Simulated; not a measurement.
# SiH2O (SMILES O=[SiH2]) at BHLYP/STO-3G

What is the electronic atomisation energy of SiH2O at BHLYP/STO-3G? 

The calculation is run with an electronic-structure code.

61 further runs of the same task are left out: 9 that didn't finish, 52 set aside as unsound or not needed.

### 1 The structure to begin with

SiH2O has 4 atoms, charge 0, and is taken as a singlet. SMILES: `O=[SiH2]`. The shape is that of a PBE0-D4/def2-TZVP optimisation.

Bond lengths: O1–Si2 1.516 Å, Si2–H3 1.485 Å, Si2–H4 1.486 Å. Angles: O1–Si2–H3 124.0°, O1–Si2–H4 124.0°, H3–Si2–H4 111.9°.

### 2 A single-point energy at BHLYP/STO-3G

File run.yaml:

```yaml
crystal:
  periodic: [false, false, false]
  atoms:
    - {symbol: O, position_ang: [-0.283200, 0.413500, 1.469500]}
    - {symbol: Si, position_ang: [-0.006700, 0.009800, 0.034900]}
    - {symbol: H, position_ang: [0.439900, -1.346000, -0.376200]}
    - {symbol: H, position_ang: [-0.150000, 0.922700, -1.128300]}
basis:
  gaussian:
    orbitals: STO-3G
accuracy: high
total_charge: 0
hamiltonian:
  xc: {name: BHLYP}
```

The run is started by

```bash
$ dft run run.yaml --threads 1 --pin off --max-ram 2610MiB --events-out events.jsonl --progress --plain --runs-dir runs
```

The log of the run:

```text
Warning: RAYON_NUM_THREADS=1 ignored (pool sized by the plan → 1); use --threads N
Functional definition: BHLYP
  name "BHLYP"
  parameter a = 0.5
  exchange = (1 - a)*b88_x + a*exact_x
  correlation = lyp_c
267 factors; integrals over basis functions are off by at most 2.6e-8 eV
mean field evaluation 1: about -9828.1583 eV, gradient 3.6e1 eV
mean field evaluation 2: about -9808.2568 eV, gradient 9.7e1 eV
mean field evaluation 4: about -9833.9783 eV, gradient 2.4e0 eV
mean field evaluation 8: about -9833.9881 eV, gradient 5.1e-2 eV
mean field evaluation 16: about -9833.9881 eV, gradient 1.6e-7 eV
mean field -9833.98812188 eV, -361.3923977627 hartree, gradient 1.5e-8 eV, S^2 0.000000; 0 other end points of the search recorded, 0 dependent functions left out
reference -9833.98813690 eV, -361.3923983147 hartree; 12, 12 occupied and 4, 4 virtual orbitals, 267 factors
Total energy: -9833.98813690 eV, -361.3923983147 hartree
```

It took 0.68 s on 1 thread of Arm Neoverse V1, shared host.

### 3 The H atom, same level

File input.yaml:

```yaml
crystal:
  periodic: [false, false, false]
  atoms:
    - {symbol: H, position_ang: [0.000000, 0.000000, 0.000000]}
basis:
  gaussian:
    orbitals: STO-3G
hamiltonian:
  xc: {name: BHLYP}
accuracy: high
magnetization:
  spin_polarized: true
  initial_magnetization: 1
```

Run the same way, it converges to -0.46466 Eh (log not shown).

### 4 The O atom, same level

File job.yaml:

```yaml
crystal:
  periodic: [false, false, false]
  atoms:
    - {symbol: O, position_ang: [0.000000, 0.000000, 0.000000]}
basis:
  gaussian: {orbitals: STO-3G}
magnetization: {spin_polarized: true, initial_magnetization: 2}
hamiltonian: {xc: {name: BHLYP}}
accuracy: high
```

Run the same way, it converges to -74.03523 Eh (log not shown).

### 5 The Si atom, same level

File in.yaml:

```yaml
crystal:
  periodic: [false, false, false]
  atoms:
    - symbol: Si
      position_ang: [0.000000, 0.000000, 0.000000]
basis:
  gaussian: {orbitals: STO-3G}
magnetization: {spin_polarized: true, initial_magnetization: 2}
hamiltonian: {xc: {name: BHLYP}}
accuracy: high
```

Run the same way, it converges to -285.95554 Eh (log not shown).

### 6 Summary of results

Level: BHLYP/STO-3G.

| quantity | value |
| --- | --- |
| molecule: total energy | -361.39240 Eh |
| H atom: total energy | -0.46466 Eh |
| H atom: ⟨S²⟩ | 0.750 |
| O atom: total energy | -74.03523 Eh |
| O atom: ⟨S²⟩ | 2.000 |
| Si atom: total energy | -285.95554 Eh |
| Si atom: ⟨S²⟩ | 2.000 |
| electronic atomisation energy | 12.852 eV |

In words: Taking the molecule apart into free atoms costs 12.85 eV (1240 kJ/mol), before zero-point energy and without spin-orbit coupling. In a minimal basis such a difference can be off by several eV, whatever the method.
